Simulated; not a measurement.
# CuCH3 (singlet): wave-function methods side by side at distance Cu1–C2 = 5.069 Å, def2-SVP

One table from this session's results is given with a row withheld; the runs are named, their logs left out.

The runs use an electronic-structure code, Gaussian basis; def2-SVP, core rule «outside noble gas», up to 10 orbitals frozen.

To be run: UHF; CCSD(T) on RHF; CCSD(T) on UHF; CISD; CCSDT(Q) on RHF; CASSCF and NEVPT2, 2 electrons in 2 orbitals; CASSCF and NEVPT2, 8 electrons in 8 orbitals.

17 further runs of the same task are left out: 17 that didn't finish.

## The geometry

The geometry derives from a PBE0/def2-TZVP stationary point (not a proven minimum). One bond is set to the value named and the two fragments are kept rigid.

5 atoms, charge 0, spin multiplicity 1.

Atoms are counted from 1 here; the program's logs count them from 0.

Bond lengths: C2–H3 1.091 Å, C2–H4 1.091 Å, C2–H5 1.091 Å. Angles: H3–C2–H4 110.2°, H3–C2–H5 110.2°, H4–C2–H5 110.2°.

Set-up of the first run:

File in.yaml:

```yaml
crystal:
  periodic: [false, false, false]
  atoms:
    - {symbol: Cu, position_ang: [-4.265303, 0.032910, 0.026189]}
    - {symbol: C, position_ang: [0.803451, -0.006199, -0.004933]}
    - {symbol: H, position_ang: [1.146009, -1.042343, -0.001944]}
    - {symbol: H, position_ang: [1.163452, 0.512227, 0.885338]}
    - {symbol: H, position_ang: [1.152393, 0.503406, -0.904651]}
basis:
  gaussian: {orbitals: def2-SVP}
magnetization: {spin_polarized: true, initial_magnetization: 0}
hamiltonian: {xc: hf}
output: {orbitals: {seedname: orbitals}}
```

Command:

```bash
> dft run in.yaml --threads 1 --pin off --events-out ev --progress --plain --max-ram 2393MiB
```

Among the steps run: UHF; CCSD(T) on RHF; CCSD(T) on UHF; CISD; CCSDT(Q) on RHF; CASSCF and NEVPT2, 2 electrons in 2 orbitals; CASSCF and NEVPT2, 8 electrons in 8 orbitals.

One of the session's tables, all rows but one given; the rest of the session is left out.

```
     method  from RCCSDT(Q) (meV)
        RHF              +14741.8
        UHF              +11338.1
       RMP2               +1023.0
       UMP2                +191.0
       CISD               +3498.6
      RCCSD                     ?
      UCCSD                +436.4
   RCCSD(T)                -244.6
   UCCSD(T)                 +49.4
     RCCSDT                +101.3
  RCCSDT(Q)                     0
CASSCF pair              +11411.4
NEVPT2 pair                +188.8
```

Q: Estimate the row for RCCSD from the others.

The run gave: from RCCSDT(Q) (meV): +984.5. In the column «from RCCSDT(Q) (meV)» it lies between UCCSD (+436.4) and RMP2 (+1023.0).

Run times: 7 timed runs behind this (inputs of 5 atoms) took 1.3 s to 1.9 min of wall time each (median 15 s), on one thread of Arm Neoverse V1. Of these: CCSD(T)/def2-SVP (2 runs), 15 to 41 s each; CCSDT(Q)/def2-SVP, 1.9 min. Each time covers all that its run computed. The hosts were shared, so the times are rough. The program was a development build.
